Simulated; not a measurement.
Task: vertical energies of changing the electron count of C2H7NSi2, SMILES NC#C[SiH2][SiH3], with the DFT code, driven from Python. Give the script and its output. Settings (for the species named): PBE0, def2-SVPD basis, multiplicity 1, D3BJ dispersion.

`c2h7nsi2.xyz`
```text
12

N    -0.88680    3.16920    0.23810
C    -0.77390    1.76680    0.30710
C    -0.66220    0.58350    0.35760
Si   -0.30700   -1.25540    0.44510
Si    1.45360   -1.87430   -0.83340
H    -0.84670    3.70530    1.12100
H    -1.78920    3.50640   -0.19070
H    -1.55990   -1.94390   -0.06100
H    -0.18320   -1.67420    1.90490
H     2.69480   -1.21630   -0.28730
H     1.25910   -1.48940   -2.22330
H     1.67840   -3.33290   -0.74430
```

`ip_c2h7nsi2.py`:
```python
"""Vertical ionisation energy and electron affinity of C2H7NSi2."""

from dataclasses import dataclass

import dft as az


@dataclass
class Options:
    basis_set: str = "def2-SVPD"
    functional: str = "PBE0"
    dispersion: str = "d3bj"


opts = Options()


def single_point(molecule, charge=0, unpaired=0):
    calc = (
        molecule.calculation()
        .basis(gaussian=opts.basis_set)
        .functional(opts.functional, dispersion=opts.dispersion)
    )
    if charge:
        calc = calc.charge(charge)
    if unpaired:
        calc = calc.spin("collinear", total=unpaired)
    return calc.run(threads=1, backend="cpu").report["free_energy_ev"]

c2h7nsi2 = az.Crystal.molecule_from_extxyz("c2h7nsi2.xyz")

# total-energy differences at one geometry
parent = single_point(c2h7nsi2, 0, 0)
cation = single_point(c2h7nsi2, 1, 1)
print(f"E(N)   = {parent:.5f} eV")
print(f"E(N-1) = {cation:.5f} eV  (1 unpaired)")
print(f"vertical ionisation energy {cation - parent:.3f} eV")
anion = single_point(c2h7nsi2, -1, 1)
print(f"E(N+1) = {anion:.5f} eV  (1 unpaired)")
print(f"vertical electron affinity {parent - anion:.3f} eV" + ("" if anion < parent else " (unbound in this basis)"))
print(f"fundamental gap IP - EA = {cation + anion - 2 * parent:.3f} eV")
```

```console
$ python ip_c2h7nsi2.py
E(N)   = -19412.91753 eV
E(N-1) = -19404.15635 eV  (1 unpaired)
vertical ionisation energy 8.761 eV
E(N+1) = -19411.57784 eV  (1 unpaired)
vertical electron affinity -1.340 eV (unbound in this basis)
fundamental gap IP - EA = 10.101 eV
```

At this unrelaxed geometry removing an electron costs 8.76 eV and an added one is unbound in this basis (by 1.34 eV).

Total energies depend on the basis set; only differences at equal settings carry meaning. The geometry is a force-field or estimated start, not a minimum of this method, and the basis set is short of its limit. All parts are taken at fixed geometry, without zero-point energy. At an unrelaxed start these energies can be a whole eV from those at the minimum, and a small affinity can change sign. A negative electron affinity means that the anion is unbound here; its size hangs on the basis and tends to about zero as the basis grows, and so does its part in any gap built on it. Wall time of the script: 80 s on 1 thread of Arm Neoverse V2, on a shared host, peak memory 0.82 GiB.
